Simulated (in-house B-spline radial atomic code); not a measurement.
# Ds: excited configurations

How much energy does it take to promote electrons of Ds to other shells? Each configuration is solved by itself and compared with the reference.

Method: scalar-relativistic (spin-free one-electron X2C) LC-wPBE, spin-polarised, spherical density, exact exchange averaged over the configuration, Fermi nucleus, basis-set limit. Code: in-house B-spline radial atomic code version 1.

**1. Starting point**

| Item | Value |
| --- | --- |
| element | darmstadtium (Z = 110) |
| charge | 0 |
| electrons | 110 |
| configuration | [Rn] 5f14 6d9 7s1 |
| Hamiltonian | scalar-relativistic (X2C) |
| nucleus | Fermi, rms radius 6.052 fm |

Outer shells as boxes (Hund's rule):

[Rn] 5f14 6d9 7s1
```
[Rn] core
5f [↑↓][↑↓][↑↓][↑↓][↑↓][↑↓][↑↓]
6d [↑↓][↑↓][↑↓][↑↓][↑ ]
7s [↑ ]
```

Where spins are not typed, each open shell is filled with up spins first.

**2. The base configuration**

Settings of the run:

```ini
Z = 110
electrons = 110.0
configuration = [Rn] 5f14 6d9 7s1
hamiltonian = x2c
method = lc_wpbe
spin_polarised = True
nucleus = fermi
rms_radius = 6.0522139476378785
mass_number = 282
atomic_mass = 282.166174
speed_of_light = 137.035999084
exact_exchange = averaged over the configuration
```

Command:

```sh
> python run_scf.py task.json out
```

task.json lists these runs, among others, and the program works through them in turn.

Results of the run (chosen fields of its result record, rounded):

```text
status: converged
scf [iteration, energy, orbital gradient]:
  - [1, -44771.093406, 2.98]
  - [2, -44775.6288941, 0.404]
  - [3, -44777.5413496, 0.11]
  - [4, -44777.6222379, 0.0498]
  - [5, -44777.6256247, 0.0131]
  - [6, -44777.6264426, 0.00561]
  - [7, -44777.6273138, 0.0011]
  - [8, -44777.6273554, 0.000102]
  - [9, -44777.6273558, 3.02e-05]
  - [10, -44777.6273559, 4.59e-06]
  - [11, -44777.6273559, 6.27e-07]
energy [hartree]: {"total": -44777.6273559, "kinetic": 62681.5119977, "nuclear": -122953.693183, "coulomb": 16187.3499244, "exact_exchange": -23.9158834331, "xc": -668.880211346}
orbitals [hartree, bohr; first row names the columns]:
  - ["name", "occ", "eps", "<r>", "<r^2>", "<1/r>", "r_max"]
  - ["1s up", 1.0, -6681.2064, 0.0091072, 0.00012581, 221.35, 0.0043814]
  - ["1s down", 1.0, -6681.2054, 0.0091072, 0.00012581, 221.35, 0.0043814]
  - ["2s up", 1.0, -1346.5096, 0.04137, 0.0021093, 55.137, 0.035268]
  - ["2s down", 1.0, -1346.5082, 0.04137, 0.0021093, 55.137, 0.035268]
  - ["2p up", 3.0, -1041.8591, 0.041347, 0.0021248, 32.003, 0.031409]
  - ["2p down", 3.0, -1041.8579, 0.041347, 0.0021248, 32.003, 0.031409]
  - ["3s up", 1.0, -359.01262, 0.11018, 0.014085, 18.523, 0.10278]
  - ["3s down", 1.0, -359.01199, 0.11018, 0.014085, 18.523, 0.10278]
  - ["3p up", 3.0, -277.26157, 0.1183, 0.016389, 12.542, 0.1095]
  - ["3p down", 3.0, -277.26097, 0.1183, 0.016389, 12.542, 0.1095]
  - ["3d up", 5.0, -218.98199, 0.11058, 0.014291, 10.833, 0.091307]
  - ["3d down", 5.0, -218.98102, 0.11058, 0.014291, 10.833, 0.091307]
  - ["4s up", 1.0, -101.38434, 0.23679, 0.063547, 7.631, 0.22815]
  - ["4s down", 1.0, -101.38316, 0.23679, 0.063547, 7.631, 0.22815]
  - ["4p up", 3.0, -74.750355, 0.26225, 0.078313, 5.6283, 0.25156]
  - ["4p down", 3.0, -74.74923, 0.26225, 0.078312, 5.6283, 0.25156]
  - ["4d up", 5.0, -52.911688, 0.27332, 0.085933, 4.8856, 0.25631]
  - ["4d down", 5.0, -52.910361, 0.27332, 0.085932, 4.8856, 0.25631]
  - ["5s up", 1.0, -25.716504, 0.47086, 0.24821, 3.4226, 0.45621]
  - ["5s down", 1.0, -25.713931, 0.47087, 0.24822, 3.4225, 0.45622]
  - ["5p up", 3.0, -16.859759, 0.53833, 0.32546, 2.6337, 0.51602]
  - ["5p down", 3.0, -16.857423, 0.53833, 0.32545, 2.6336, 0.51603]
  - ["4f up", 7.0, -33.373352, 0.26044, 0.078254, 4.4984, 0.21628]
  - ["4f down", 7.0, -33.372093, 0.26044, 0.078253, 4.4984, 0.21628]
  - ["5d up", 5.0, -9.0797785, 0.61485, 0.4285, 2.1923, 0.5729]
  - ["5d down", 5.0, -9.0774062, 0.61486, 0.42851, 2.1922, 0.57291]
  - ["6s up", 1.0, -4.5028241, 0.9811, 1.074, 1.4609, 0.91518]
  - ["6s down", 1.0, -4.4935335, 0.98026, 1.0721, 1.4623, 0.91493]
  - ["6p up", 3.0, -2.1836647, 1.2311, 1.7064, 1.0767, 1.1044]
  - ["6p down", 3.0, -2.1578563, 1.2227, 1.6804, 1.084, 1.1019]
  - ["5f up", 7.0, -2.219914, 0.75418, 0.6657, 1.7272, 0.64084]
  - ["5f down", 7.0, -2.2151602, 0.75303, 0.66315, 1.729, 0.64073]
  - ["6d up", 5.0, -0.36310089, 1.9284, 4.4026, 0.67701, 1.4984]
  - ["6d down", 4.0, -0.32738073, 1.9261, 4.4153, 0.68094, 1.4877]
  - ["7s up", 1.0, -0.42121721, 2.6389, 7.9242, 0.49092, 2.2289]
sum_r [bohr^k]: {"-1": 1211.254, "1": 60.99031, "2": 78.77913}
```

Run time: 3.4 s. Hardware: 1 thread, shared host.

**3. Configuration [Rn] 5f13 6d9 7s1 7p1**

The settings differ from step 2 so:

```diff
@@ -2,3 +2,3 @@
 electrons = 110.0
-configuration = [Rn] 5f14 6d9 7s1
+configuration = [Rn] 5f13 6d9 7s1 7p1
 hamiltonian = x2c
```

Result record:

```text
status: converged
scf [iteration, energy, orbital gradient]:
  - [1, -44769.4230345, 2.98]
  - [2, -44774.7453941, 0.366]
  - [3, -44775.4743757, 0.116]
  - [4, -44775.510124, 0.0492]
  - [5, -44775.5140361, 0.0103]
  - [6, -44775.5144247, 0.00234]
  - [7, -44775.51446, 0.000603]
  - [8, -44775.5144687, 9.22e-05]
  - [9, -44775.514469, 2.52e-05]
  - [10, -44775.5144691, 3.37e-06]
  - [11, -44775.5144691, 2.33e-07]
energy [hartree]: {"total": -44775.5144691, "kinetic": 62680.9912746, "nuclear": -122907.571361, "coulomb": 16142.8552758, "exact_exchange": -23.577372291, "xc": -668.212286501}
orbitals [hartree, bohr; first row names the columns]:
  - ["name", "occ", "eps", "<r>"]
  - ["1s up", 1.0, -6681.6328, 0.0091073]
  - ["1s down", 1.0, -6681.6315, 0.0091073]
  - ["2s up", 1.0, -1346.9582, 0.041371]
  - ["2s down", 1.0, -1346.9562, 0.041371]
  - ["2p up", 3.0, -1042.3077, 0.041348]
  - ["2p down", 3.0, -1042.3058, 0.041348]
  - ["3s up", 1.0, -359.49545, 0.11018]
  - ["3s down", 1.0, -359.48532, 0.11018]
  - ["3p up", 3.0, -277.74512, 0.1183]
  - ["3p down", 3.0, -277.73394, 0.1183]
  - ["3d up", 5.0, -219.46417, 0.11058]
  - ["3d down", 5.0, -219.4545, 0.11058]
  - ["4s up", 1.0, -101.85628, 0.23678]
  - ["4s down", 1.0, -101.84894, 0.23678]
  - ["4p up", 3.0, -75.218939, 0.26223]
  - ["4p down", 3.0, -75.212969, 0.26223]
  - ["4d up", 5.0, -53.379809, 0.2733]
  - ["4d down", 5.0, -53.372899, 0.27329]
  - ["5s up", 1.0, -26.174564, 0.4706]
  - ["5s down", 1.0, -26.147001, 0.47049]
  - ["5p up", 3.0, -17.305274, 0.53759]
  - ["5p down", 3.0, -17.272663, 0.53747]
  - ["4f up", 7.0, -33.847588, 0.26039]
  - ["4f down", 7.0, -33.837164, 0.26038]
  - ["5d up", 5.0, -9.5045958, 0.61274]
  - ["5d down", 5.0, -9.4681004, 0.61269]
  - ["6s up", 1.0, -4.8084782, 0.97166]
  - ["6s down", 1.0, -4.775892, 0.97214]
  - ["6p up", 3.0, -2.4281686, 1.2086]
  - ["6p down", 3.0, -2.3880356, 1.2032]
  - ["5f up", 7.0, -2.6035033, 0.74335]
  - ["5f down", 6.0, -2.5676016, 0.74321]
  - ["6d up", 5.0, -0.51836998, 1.8032]
  - ["6d down", 4.0, -0.4725403, 1.7812]
  - ["7s up", 1.0, -0.53407208, 2.5463]
  - ["7p up", 1.0, -0.18718316, 3.9501]
sum_r [bohr^k]: {"-1": 1210.836, "1": 62.58243, "2": 89.05382}
energy_minus_base [hartree]: 2.1128868
```

Run time: 3.6 s. Hardware: 1 thread, shared host.

energy_minus_base is the energy less that of the reference run.

Radial density 4πr²n(r) and radial functions P(r) = rR(r):

```tsv
r (bohr)	4πr²n	5f down	6d down	7p up
0.00156	141.3	0.0000	0.0001	0.0045
0.00252	178.3	0.0000	0.0003	0.0082
0.00407	197.2	0.0000	0.0011	0.0151
0.00657	181.8	0.0001	0.0035	0.0269
0.0106	148.4	0.0007	0.0109	0.0442
0.0171	163.5	0.0035	0.0319	0.0616
0.0276	226.2	0.0168	0.0820	0.0589
0.0445	197.1	0.0697	0.1661	0.0056
0.0718	200.7	0.2337	0.2110	-0.0749
0.116	199.6	0.5551	0.0327	-0.0375
0.187	164.4	0.7270	-0.2704	0.1080
0.301	117.6	0.0777	-0.0391	-0.0179
0.486	71.57	-1.0600	0.4214	-0.1428
0.784	40.35	-1.1771	-0.1235	0.1855
1.27	17.15	-0.4847	-0.8186	0.1339
2.04	5.532	-0.0832	-0.6690	-0.3496
3.29	1.148	-0.0052	-0.2518	-0.5549
5.31	0.1618	-0.0002	-0.0446	-0.3565
8.57	0.01051	0.0000	-0.0025	-0.1016
13.8	7.616e-05	0.0000	0.0000	-0.0087
```

Clear maxima of the radial density (full grid of the record): 0.0041, 0.028, 0.091, 0.24 bohr.

**4. Configuration [Xe] 4f14 5d10 5f14 6s2 6p5 6d9 7s1 8s1**

The settings differ from step 3 so:

```diff
@@ -2,3 +2,3 @@
 electrons = 110.0
-configuration = [Rn] 5f13 6d9 7s1 7p1
+configuration = [Xe] 4f14 5d10 5f14 6s2 6p5 6d9 7s1 8s1
 hamiltonian = x2c
```

Result record:

```text
status: converged
scf [iteration, energy, orbital gradient]:
  - [1, -44769.3429325, 2.99]
  - [2, -44774.4315869, 0.386]
  - [3, -44775.5150227, 0.115]
  - [4, -44775.5533656, 0.0493]
  - [5, -44775.5572956, 0.0104]
  - [6, -44775.557705, 0.0022]
  - [7, -44775.5577584, 0.000693]
  - [8, -44775.5577722, 0.000221]
  - [9, -44775.5577748, 0.000142]
  - [10, -44775.5577763, 3.59e-05]
  - [11, -44775.5577764, 3.99e-06]
  - [12, -44775.5577764, 4.29e-07]
energy [hartree]: {"total": -44775.5577764, "kinetic": 62678.6982425, "nuclear": -122912.485176, "coulomb": 16150.3919968, "exact_exchange": -23.6072861024, "xc": -668.555553218}
orbitals [hartree, bohr; first row names the columns]:
  - ["name", "occ", "eps", "<r>"]
  - ["1s up", 1.0, -6681.5816, 0.0091072]
  - ["1s down", 1.0, -6681.5772, 0.0091072]
  - ["2s up", 1.0, -1346.8664, 0.04137]
  - ["2s down", 1.0, -1346.8628, 0.04137]
  - ["2p up", 3.0, -1042.2165, 0.041347]
  - ["2p down", 3.0, -1042.2124, 0.041347]
  - ["3s up", 1.0, -359.3624, 0.11018]
  - ["3s down", 1.0, -359.35981, 0.11018]
  - ["3p up", 3.0, -277.61138, 0.1183]
  - ["3p down", 3.0, -277.60876, 0.1183]
  - ["3d up", 5.0, -219.33102, 0.11058]
  - ["3d down", 5.0, -219.32798, 0.11058]
  - ["4s up", 1.0, -101.73394, 0.23679]
  - ["4s down", 1.0, -101.7298, 0.23679]
  - ["4p up", 3.0, -75.099907, 0.26225]
  - ["4p down", 3.0, -75.0958, 0.26224]
  - ["4d up", 5.0, -53.261029, 0.27332]
  - ["4d down", 5.0, -53.256435, 0.27332]
  - ["5s up", 1.0, -26.065605, 0.47085]
  - ["5s down", 1.0, -26.056683, 0.47087]
  - ["5p up", 3.0, -17.208233, 0.53831]
  - ["5p down", 3.0, -17.200594, 0.53832]
  - ["4f up", 7.0, -33.722316, 0.26044]
  - ["4f down", 7.0, -33.717945, 0.26043]
  - ["5d up", 5.0, -9.4276415, 0.61476]
  - ["5d down", 5.0, -9.4181565, 0.61441]
  - ["5f up", 7.0, -2.5644014, 0.75228]
  - ["5f down", 7.0, -2.5457948, 0.74966]
  - ["6s up", 1.0, -4.8409065, 0.97831]
  - ["6s down", 1.0, -4.7900692, 0.97575]
  - ["6p up", 3.0, -2.5028493, 1.2192]
  - ["6p down", 2.0, -2.4413816, 1.2129]
  - ["6d up", 5.0, -0.62068368, 1.7844]
  - ["6d down", 4.0, -0.55757235, 1.8034]
  - ["7s up", 1.0, -0.61440228, 2.4334]
  - ["8s up", 1.0, -0.10623802, 7.8325]
sum_r [bohr^k]: {"-1": 1210.881, "1": 66.0814, "2": 137.3105}
energy_minus_base [hartree]: 2.06957951
```

It took 4.3 s on 1 thread, shared host.

(Continued in part 2 of 2.)
